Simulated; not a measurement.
# A two-dimensional sheet of InP of the honeycomb type: buckling against lattice constant, part 2 of 2

How does the energy of a two-dimensional sheet of InP of the honeycomb type (2 atoms in the cell) change over two coordinates at once? A grid of runs gives the map.

DFT PBE, scalar-relativistic, plane waves, PAW.

## Step 8: Grid point (4.162 Å, 0.000 Å)

Contents of input.yaml:

```yaml
crystal:
  lattice:
    - [4.162, 0.0, 0.0]
    - [-2.081, 3.6043977306, 0.0]
    - [0.0, 0.0, 28.0]
  atoms:
    - { symbol: In, position: [0.3333333333, 0.6666666667, 0.5] }
    - { symbol: P, position: [0.6666666667, 0.3333333333, 0.5] }
  periodic: [true, true, false]
basis:
  ecutwfc: 420
kpoints:
  mp_grid: { grid: [9, 9, 1] }
hamiltonian:
  xc: pbe
  pseudopotentials: { kind: paw, paw: { folder: soft_1 } }
scf:
  occupations: { method: gaussian, width: 0.02 }
output:
  forces: true
  stress: true
  eigenvalues: true
```

Run with:

```bash
dft run input.yaml --threads 1 --pin off --max-ram 3072MiB --backend cpu --events-out ev --progress --plain --runs-dir out
```

The log of the run:

```text
Warning: RAYON_NUM_THREADS=1 ignored (pool sized by the plan → 1); use --threads N
Engine: dft, aarch64-unknown-linux-gnu
Pseudopotentials: kind: paw
Pseudopotential: In, paw, valence charge 13, recommended cutoff 420 eV (normal), <dir>
Pseudopotential: P, paw, valence charge 5, recommended cutoff 420 eV (normal), <dir>
Functional definition: PBE
  parameter kappa = 0.804
  parameter beta = 0.06672455060314922
  exchange = pbe_x(kappa = kappa, mu = beta*pi^2/3)
  correlation = pbe_c(beta = beta)
Crystal: 2 atoms, lattice volume = 420.042 Å³
Basis set: ecut = 420 eV, 8127 PW (Γ), exchange–correlation on 60×60×384 points (8 copies of the dense FFT grid, shifted against one another)
Bands: 13, of which v1, the nominal top of the filled ones, is band 9 counted from 1 (8 counted from 0)
Symmetry: 12 space group operations
Space group: P-6m2 (ITA 187), of the structure as read, at distance tolerance 7.5e-5 Å
k-points: 12 of 81 (time reversal used)
Non-local potential: In, projectors of the file, l = 0: 2, l = 1: 2, l = 2: 2, l = 3: 1
Non-local potential: P, projectors of the file, l = 0: 2, l = 1: 2, l = 2: 1
PAW form: soft (Blöchl's): semilocal exchange-correlation on the pseudo side does not see the compensation charge
PAW one-centre angular grid: In, 590 points (default); XC on 64 Gauss nodes
PAW one-centre angular grid: P, 110 points (default); XC on 64 Gauss nodes
Initial density: superposition of atomic densities (neutral atoms: chi_scale 0, normalization atom)
Initial wavefunctions: pseudopotential atomic-orbital guess
Functional: x = pbe(κ = 0.804, μ = 0.2195149727645171), c = pbe(β = 0.06672455060314922)
SCF iter   1: F=—  HF=-6353.819142 eV  |F-HF|=—  |Δ(HF+E_count)|=         —  Δρ=1.61e-2  dr2=2.36e0  ethr=3.10e-3  ⟨swp⟩=13.3  Hψ=1753  notcnv=0
preconditioner: auto → none  [insulator: Δε(μ)=1.472 eV  Ē_g=13.985 eV  σ=0.020 eV  W_gap=1.00  n_scr=14 (ndim 8)  ℏωp=7.7 eV  f_vac=0.797  D(μ)=0.00/eV (n_scr^D=0)  ε∞_Penn≈1.3]
SCF iter   2: F=—  HF=-6353.176105 eV  |F-HF|=—  |Δ(HF+E_count)|=   6.43e-1  Δρ=7.35e-3  dr2=2.41e-1  ethr=3.10e-3  ⟨swp⟩=4.4  Hψ=543  notcnv=0
SCF iter   3: F=—  HF=-6353.115236 eV  |F-HF|=—  |Δ(HF+E_count)|=   6.09e-2  Δρ=3.02e-3  dr2=2.79e-2  ethr=1.34e-3  ⟨swp⟩=3.8  Hψ=371  notcnv=0
SCF iter   4: F=—  HF=-6353.115106 eV  |F-HF|=—  |Δ(HF+E_count)|=   1.30e-4  Δρ=6.35e-4  dr2=1.18e-3  ethr=1.55e-4  ⟨swp⟩=3.2  Hψ=344  notcnv=0
SCF iter   5: F=—  HF=-6353.114899 eV  |F-HF|=—  |Δ(HF+E_count)|=   2.07e-4  Δρ=1.35e-4  dr2=5.62e-5  ethr=6.55e-6  ⟨swp⟩=3.2  Hψ=377  notcnv=0
SCF iter   6: F=—  HF=-6353.114865 eV  |F-HF|=—  |Δ(HF+E_count)|=   3.44e-5  Δρ=5.38e-5  dr2=1.39e-5  ethr=3.12e-7  ⟨swp⟩=2.7  Hψ=310  notcnv=0
SCF iter   7: F=—  HF=-6353.114860 eV  |F-HF|=—  |Δ(HF+E_count)|=   4.69e-6  Δρ=1.50e-5  dr2=1.05e-6  ethr=7.70e-8  ⟨swp⟩=2.8  Hψ=317  notcnv=0
SCF iter   8: F=-6353.114860 eV  HF=-6353.114860 eV  |F-HF|=4.63e-8  |Δ(HF+E_count)|=   2.46e-7  Δρ=3.59e-6  dr2=6.41e-8  ethr=5.56e-10  ⟨swp⟩=12.5  Hψ=1198  notcnv=0
SCF 1 converged in 8 iterations: F = -6353.114860 eV  dr2 = 6.41e-8
SCF converged after 8 iterations
Free energy (F): -6353.114860 eV
Harris-Foulkes:  -6353.114860 eV  (|F-HF|=4.63e-8)
Internal energy: -6353.114860 eV  (E = F + TS)
E sigma→0 (E₀):  -6353.114860 eV
Fermi energy:    -4.666817 eV
--- Per-component energies (eV) ---
  E_band       = -267.841233
  E_kinetic    = 287.238572
  E_local      = -13710.789259  (includes V_loc(G=0)·N_el)
  E_nonlocal   = 359.505002
  E_hartree    = 6615.458096
  E_xc         = -215.121761
  E_vxc        = -149.338218  (∫ρ·V_xc dr)
  E_paw        = -4767.831477  (= ΣΔE_a)
  E_vpaw       = -285.373180  (= ΣTr[D̂ρ^β])
  E_aug_tail   = 0.000152  (compensation charges beyond the density's cutoff)
  E_ewald      = 5078.425815
  E_smearing   = -0.000000  (= −TS)
  E_closure    = -0.000000  (closes the sum)
  Σ components = -6353.114860   (vs F -6353.114860, Δ=0.00e0)
--- Forces (eV/Å), atoms counted from 1 ---
  atom   1  In    -0.00000000     0.00000000    -0.00000000
  atom   2  P      0.00000000     0.00000000     0.00000000
  max |Σ_I F_I| component: 1.48e-16 eV/Å
--- 2D stress c σ (N/m, compression-positive) ---
        2.185360      -0.000000       0.000000
       -0.000000       2.185360       0.000000
        0.000000       0.000000       0.000000
  P = ½ c Tr σ = 2.1854 N/m
--- Band table (eV; the first three rows and the last of 12) ---
  k-point 0: bands = ["-19.5618", "-19.4244", "-19.4244", "-19.2410", "-19.2410", "-15.5510", "-6.9533", "-5.5980", "-5.5980", "-4.2414", "-0.8904 (-0.8905°)", "-0.4528", "-0.3481"]
  k-point 1: bands = ["-19.5585", "-19.4201", "-19.4127", "-19.2451", "-19.2418", "-15.4473", "-6.8292", "-6.7389", "-5.8319", "-3.3062", "-0.7779 (-0.7780°)", "-0.4193", "-0.3853"]
  k-point 2: bands = ["-19.5577", "-19.4024", "-19.3826", "-19.2553", "-19.2440", "-15.1452", "-8.3063", "-6.4739", "-6.3251", "-2.6705", "-0.7266 (-0.7266°)", "-0.5374", "0.3185"]
  k-point 11: bands = ["-19.5337", "-19.3689", "-19.3324", "-19.2701", "-19.2587", "-13.9417", "-10.6934", "-8.5187", "-5.0926", "-2.5716", "-0.1713", "0.6984", "1.9495"]
  ° read free of the cell's end (the report's vacuum.weakly_bound_levels)
```

Run time: 8.6 s. Hardware: 1 thread of Arm Neoverse V1, shared host; peak memory 0.46 GiB.

From the log: gap on the mesh 0.85 eV; ionisation potential 5.09 eV; electron affinity 4.24 eV.

## Step 9: Point (4.230 Å, 0.429 Å)

Contents of input.yaml:

```yaml
crystal:
  lattice:
    - [4.23, 0.0, 0.0]
    - [-2.115, 3.663287458, 0.0]
    - [0.0, 0.0, 28.0]
  atoms:
    - { symbol: In, position: [0.3333333333, 0.6666666667, 0.5076607143] }
    - { symbol: P, position: [0.6666666667, 0.3333333333, 0.4923392857] }
  periodic: [true, true, false]
basis:
  ecutwfc: 420
kpoints:
  mp_grid: { grid: [9, 9, 1] }
hamiltonian:
  xc: pbe
  pseudopotentials: { kind: paw, paw: { folder: soft_1 } }
scf:
  occupations: { method: gaussian, width: 0.02 }
output:
  forces: true
  stress: true
  eigenvalues: true
```

Run with:

```bash
dft run input.yaml --threads 1 --pin off --max-ram 3072MiB --backend cpu --events-out ev --progress --plain --runs-dir out
```

The log of the run (excerpt; [...] marks lines left out):

```text
[...]
SCF converged after 9 iterations
Free energy (F): -6353.203097 eV
[...]
E sigma→0 (E₀):  -6353.203097 eV
Fermi energy:    -4.693293 eV
[...]
--- Forces (eV/Å), atoms counted from 1 ---
  atom   1  In    -0.00000000    -0.00000000     0.07118537
  atom   2  P      0.00000000     0.00000000    -0.07129533
[...]
--- 2D stress c σ (N/m, compression-positive) ---
        0.025445      -0.000000       0.000000
       -0.000000       0.025445       0.000000
        0.000000       0.000000       0.000000
  P = ½ c Tr σ = 0.0254 N/m
--- Band table (eV; the first three rows and the last of 12) ---
  k-point 0: bands = ["-19.3175", "-19.1896", "-19.1896", "-19.0864", "-19.0864", "-15.2580", "-7.0373", "-5.4498", "-5.4498", "-4.2449", "-1.4961", "-0.2846", "-0.2846"]
[...]
  ° read free of the cell's end (the report's vacuum.weakly_bound_levels)
```

Wall time 9.8 s (1 thread of Arm Neoverse V1, shared host); peak memory 0.47 GiB.

This gives gap on the mesh 0.90 eV; ionisation potential 4.70 eV (top face), 5.58 eV (bottom face); electron affinity 3.81 eV (top face), 4.68 eV (bottom face).

## Step 10: Grid point (4.434 Å, 0.000 Å)

Contents of input.yaml:

```yaml
crystal:
  lattice:
    - [4.434, 0.0, 0.0]
    - [-2.217, 3.8399566404, 0.0]
    - [0.0, 0.0, 28.0]
  atoms:
    - { symbol: In, position: [0.3333333333, 0.6666666667, 0.5] }
    - { symbol: P, position: [0.6666666667, 0.3333333333, 0.5] }
  periodic: [true, true, false]
basis:
  ecutwfc: 420
kpoints:
  mp_grid: { grid: [9, 9, 1] }
hamiltonian:
  xc: pbe
  pseudopotentials: { kind: paw, paw: { folder: soft_1 } }
scf:
  occupations: { method: gaussian, width: 0.02 }
output:
  forces: true
  stress: true
  eigenvalues: true
```

Run with:

```bash
dft run input.yaml --threads 1 --pin off --max-ram 3072MiB --backend cpu --events-out ev --progress --plain --runs-dir out
```

The log of the run (excerpt; [...] marks lines left out):

```text
[...]
SCF converged after 8 iterations
Free energy (F): -6353.051477 eV
[...]
E sigma→0 (E₀):  -6353.051338 eV
Entropy (-TS):   -0.000279 eV (-0.139 meV/atom)
Fermi energy:    -5.088753 eV
[...]
--- Forces (eV/Å), atoms counted from 1 ---
  atom   1  In     0.00000000     0.00000000     0.00000000
  atom   2  P     -0.00000000    -0.00000000     0.00000000
[...]
--- 2D stress c σ (N/m, compression-positive) ---
       -2.406892       0.000000       0.000000
        0.000000      -2.406892       0.000000
        0.000000       0.000000       0.000000
  P = ½ c Tr σ = -2.4069 N/m
--- Band table (eV; the first three rows and the last of 12) ---
  k-point 0: bands = ["-19.5464", "-19.4197", "-19.4197", "-19.3670", "-19.3670", "-15.0695", "-6.5342", "-5.8683", "-5.8683", "-5.5383", "-0.8669", "-0.8017", "-0.8017"]
[...]
  ° read free of the cell's end (the report's vacuum.weakly_bound_levels)
```

Run time: 10 s. Hardware: 1 thread of Arm Neoverse V1, shared host; peak memory 0.47 GiB.

This gives work function 5.09 eV.

## Step 11: Grid point (4.230 Å, 1.000 Å)

Contents of input.yaml:

```yaml
crystal:
  lattice:
    - [4.23, 0.0, 0.0]
    - [-2.115, 3.663287458, 0.0]
    - [0.0, 0.0, 28.0]
  atoms:
    - { symbol: In, position: [0.3333333333, 0.6666666667, 0.5178571429] }
    - { symbol: P, position: [0.6666666667, 0.3333333333, 0.4821428571] }
  periodic: [true, true, false]
basis:
  ecutwfc: 420
kpoints:
  mp_grid: { grid: [9, 9, 1] }
hamiltonian:
  xc: pbe
  pseudopotentials: { kind: paw, paw: { folder: soft_1 } }
scf:
  occupations: { method: gaussian, width: 0.02 }
output:
  forces: true
  stress: true
  eigenvalues: true
```

Run with:

```bash
dft run input.yaml --threads 1 --pin off --max-ram 3072MiB --backend cpu --events-out ev --progress --plain --runs-dir out
```

The log of the run (excerpt; [...] marks lines left out):

```text
[...]
SCF converged after 10 iterations
Free energy (F): -6352.869997 eV
[...]
E sigma→0 (E₀):  -6352.869997 eV
Fermi energy:    -4.102105 eV
[...]
--- Forces (eV/Å), atoms counted from 1 ---
  atom   1  In    -0.00000000     0.00000000    -1.49718785
  atom   2  P      0.00000000     0.00000000     1.49718891
[...]
--- 2D stress c σ (N/m, compression-positive) ---
       -1.558617      -0.000000       0.000000
       -0.000000      -1.558617      -0.000000
        0.000000       0.000000       0.000000
  P = ½ c Tr σ = -1.5586 N/m
--- Band table (eV; the first three rows and the last of 12) ---
  k-point 0: bands = ["-18.6764", "-18.6090", "-18.6090", "-18.4972", "-18.4972", "-14.4782", "-7.6352", "-4.5650", "-4.5650", "-3.4624", "-2.1864 (-2.1864°)", "-0.7323", "0.0349"]
[...]
  ° read free of the cell's end (the report's vacuum.weakly_bound_levels)
```

It took 9.6 s on 1 thread of Arm Neoverse V1, shared host; peak memory 0.47 GiB.

This gives gap on the mesh 0.93 eV; ionisation potential 3.69 eV (top face), 5.44 eV (bottom face); electron affinity 2.77 eV (top face), 4.51 eV (bottom face).

## Step 12: Grid point (4.026 Å, 1.000 Å)

Changes to input.yaml since step 11:

```diff
@@ -2,4 +2,4 @@
   lattice:
-    - [4.23, 0.0, 0.0]
-    - [-2.115, 3.663287458, 0.0]
+    - [4.026, 0.0, 0.0]
+    - [-2.013, 3.4866182756, 0.0]
     - [0.0, 0.0, 28.0]
@@ -22 +22,5 @@
   eigenvalues: true
+  write_density: true
+  write_potential: true
+  elf: true
+  volumetric_format: npy
```

Run with:

```bash
dft run input.yaml --threads 1 --pin off --max-ram 3072MiB --backend cpu --events-out ev --progress --plain --runs-dir out
```

The log of the run:

```text
[... 35 lines left out ...]
SCF 1 converged in 9 iterations: F = -6352.895528 eV  dr2 = 1.56e-8
WARN: The input density's exchange-correlation potential varies sharply where the density is thin. Do not read a vacuum level from v_tot or v_xc, or from such a field of the output density. On a cell that repeats whose density bears no net charge and no dipole along the vacuum's axis use v_es (v_loc + v_h of the components); under efield.dipole_correction with no amplitude use v_es + v_field, which holds any external_charges[].barrier, or the levels of the report's work_function block, which leave it out; under a non-zero efield.amplitude the vacuum is tilted and has no level; on a cell that repeats and bears such a dipole with no correction it is tilted too, and efield.dipole_correction with no amplitude gives each side of its ramp a level where efield: is served; in a cell that repeats whose density bears a net charge (total_charge, or a fill off its count) it is curved and has none; of a slab under crystal.periodic whose density bears no net charge use v_es, which has a level on each side, short of where the two are joined; of another it falls or rises all the way out and has none; of a slab beside external_charges read slab_vacuum_level instead, which it has where they leave it neutral. The grid or the basis barely resolves most such structure, and the values can differ between equally converged runs; as a rule a tighter scf.convergence.dr2_threshold does not remove it. Where the density itself ripples (under the LDA too) a higher basis.ecutwfc lessens it. The files hold the spikes' plane waves up to the density's cutoff. Files: v_tot and the like, and their columns of v_z.tsv (output.write_potential); v_xc and the like, and their columns of v_comp_z.tsv (output.write_potential_components); where files of the output density stand in their place, no point of their own thin density is over the threshold below, and this is of outcome.potential() and, of a run that writes arrays (npy), the arrays of these names. Measured: with its Gaussian average of σ = 0.25 Å subtracted twice, the exchange-correlation potential is over 0.1 eV at 1 of the grid points where the equally averaged density (valence and model cores) is under 1e-3 e/Å³, and 0.102 eV at the most among them, at an averaged density of 9.0e-10 e/Å³. See output.write_potential in the manual, Limitations
SCF converged after 9 iterations
Free energy (F): -6352.895528 eV
Harris-Foulkes:  -6352.895528 eV  (|F-HF|=4.31e-9)
Internal energy: -6352.895528 eV  (E = F + TS)
E sigma→0 (E₀):  -6352.895528 eV
Fermi energy:    -3.867692 eV
--- Per-component energies (eV) ---
  E_band       = -252.527604
  E_kinetic    = 284.086993
  E_local      = -14241.052798  (includes V_loc(G=0)·N_el)
  E_nonlocal   = 359.749046
  E_hartree    = 6888.338047
  E_xc         = -214.026121
  E_vxc        = -147.834692  (∫ρ·V_xc dr)
  E_paw        = -4767.062365  (= ΣΔE_a)
  E_vpaw       = -284.156429  (= ΣTr[D̂ρ^β])
  E_aug_tail   = 0.000146  (compensation charges beyond the density's cutoff)
  E_ewald      = 5337.071523
  E_smearing   = -0.000000  (= −TS)
  E_closure    = -0.000000  (closes the sum)
  Σ components = -6352.895528   (vs F -6352.895528, Δ=0.00e0)
--- Forces (eV/Å), atoms counted from 1 ---
  atom   1  In    -0.00000000    -0.00000000    -1.15605792
  atom   2  P      0.00000000     0.00000000     1.15605323
  max |Σ_I F_I| component: 4.69e-6 eV/Å
--- 2D stress c σ (N/m, compression-positive) ---
        1.297260       0.000000       0.000000
        0.000000       1.297260       0.000000
        0.000000       0.000000       0.000000
  P = ½ c Tr σ = 1.2973 N/m
--- Band table (eV; the first three rows and the last of 12) ---
  k-point 0: bands = ["-18.5827", "-18.5138", "-18.5138", "-18.3879", "-18.3879", "-14.8407", "-7.7324", "-4.2292", "-4.2292", "-3.2448", "-1.6877 (-1.6879°)", "-0.7443", "-0.0014"]
  k-point 1: bands = ["-18.5839", "-18.5192", "-18.5118", "-18.3904", "-18.3806", "-14.7152", "-7.6913", "-5.0548", "-4.4260", "-3.0957", "-1.1776 (-1.1791°)", "-0.5291", "0.1477"]
  k-point 2: bands = ["-18.6006", "-18.5195", "-18.5085", "-18.3961", "-18.3602", "-14.3574", "-7.8189", "-6.0675", "-4.8513", "-2.9600", "-0.9822 (-0.9823°)", "-0.2993", "0.3641"]
  k-point 11: bands = ["-18.6450", "-18.5215", "-18.4891", "-18.3840", "-18.3418", "-13.0324", "-9.4803", "-7.1921", "-5.1842", "-3.4641", "-0.4544", "1.0186", "2.0736"]
  ° read free of the cell's end (the report's vacuum.weakly_bound_levels)
```

It took 11 s on 1 thread of Arm Neoverse V1, shared host; peak memory 0.45 GiB.

This gives gap on the mesh 0.72 eV; ionisation potential 3.30 eV (top face), 5.16 eV (bottom face); electron affinity 2.58 eV (top face), 4.43 eV (bottom face).

Density in a lattice plane of the grid's cell (edges 4.03 and 28.00 Å, at 0.333 of the third edge), which holds P.

Values in e/Å³, 12 rows by 6 columns:
```
0.00 0.00 0.00 0.00 0.00 0.00
0.00 0.00 0.00 0.00 0.00 0.00
0.00 0.00 0.00 0.00 0.00 0.00
0.00 0.00 0.00 0.00 0.00 0.00
0.01 0.01 0.01 0.01 0.01 0.01
0.25 0.19 0.25 0.61 0.49 0.61
0.01 0.00 0.01 0.02 0.03 0.02
0.00 0.00 0.00 0.00 0.00 0.00
0.00 0.00 0.00 0.00 0.00 0.00
0.00 0.00 0.00 0.00 0.00 0.00
0.00 0.00 0.00 0.00 0.00 0.00
0.00 0.00 0.00 0.00 0.00 0.00
```
Columns run along the first of these edges and rows up along the second, over one cell in 6 and 12 even steps from the bottom left corner. Atoms in the plane (fractional): P at (0.67, 0.48).

ELF in the same plane.

Ten even steps from '0' (0.00) to '9' (0.89):
```
000000
000000
000000
000000
000000
000000
000000
000000
333333
525818
505999
000121
000000
000000
000000
000000
000000
000000
000000
000000
```
Columns run along the first of these edges and rows up along the second, over one cell in 6 and 20 even steps from the bottom left corner. Atoms in the plane (fractional): P at (0.67, 0.48).

Both are smooth fields of the valence electrons: close to the nuclei they are not physical.

Outside the cores ELF peaks at 0.91 beside P, off the lines to its neighbours, 1.1 Å from P; 0.89 on the P–In line, 0.8 Å from P.

## Step 13: All points together

64 points were computed. Energies in meV/atom, from the lowest computed point:

```csv
"buckling: height of In1 above P2 (Å) ↓, lattice constant a of the sheet (both vectors scaled alike) (Å) →",3.959,4.026,4.094,4.162,4.230,4.298,4.366,4.434
1.000,182,154,143,148,167,196,235,282
0.857,136,93,70,66,78,103,139,184
0.714,130,71,35,21,25,45,77,120
0.571,155,79,30,6,2,16,44,84
0.429,196,105,44,11,0,9,34,72
0.286,240,137,66,25,9,14,36,71
0.143,273,161,85,39,19,22,41,74
0.000,285,171,92,44,23,25,43,76
```

The band gap on the k-mesh (eV) at each point:

```
buckling: height of In1 above P2 (Å) ↓, lattice constant a of the sheet (both vectors scaled alike) (Å) →  3.959  4.026  4.094  4.162  4.230  4.298  4.366  4.434
                                                                                                    1.000   0.63   0.72   0.81   0.87   0.93   0.97   1.00   0.96
                                                                                                    0.857   1.08   1.17   1.24   1.30   1.27   1.17   1.07   0.97
                                                                                                    0.714   1.52   1.60   1.56   1.44   1.30   1.16   0.99   0.80
                                                                                                    0.571   1.90   1.77   1.62   1.42   1.15   0.90   0.67   0.46
                                                                                                    0.429   2.01   1.83   1.51   1.20   0.90   0.62   0.36   0.13
                                                                                                    0.286   2.05   1.70   1.35   1.01   0.68   0.38   0.09   0.00
                                                                                                    0.143   1.98   1.62   1.25   0.89   0.55   0.22   0.00   0.00
                                                                                                    0.000   1.96   1.59   1.22   0.85   0.50   0.16   0.00   0.00
```

## Step 14: Summary of results

What follows sums up all 2 parts.

| quantity | value |
| --- | --- |
| lowest point | (4.230 Å, 0.429 Å) |
| highest computed point | (3.959 Å, 0.000 Å), 285 meV/atom above the lowest |
| lowest point against the relaxed sheet | +0.002 eV |
| band gap on the k-mesh (eV) | 0.00 at (4.366 Å, 0.000 Å) to 2.05 at (3.959 Å, 0.286 Å); 0.90 at the lowest point |
| time for all points | 11 min on 1 thread, shared host |

**Reading.** The lowest computed point is at (4.230 Å, 0.429 Å). The grid shows no well of another kind. The highest computed point, (3.959 Å, 0.000 Å), lies 285 meV/atom above the lowest. Round the minimum the valley is somewhat tilted: raising the first coordinate shifts the best value of the second coordinate downwards (coupling k₁₂/√(k₁₁k₂₂) about 0.4). The gap on the mesh closes on part of the grid.

These are semilocal Kohn-Sham gaps, which aren't the measured quantity. Such gaps usually fall short of the measured ones. Spin-orbit coupling is left out, though the cell holds In; it can move the gap.
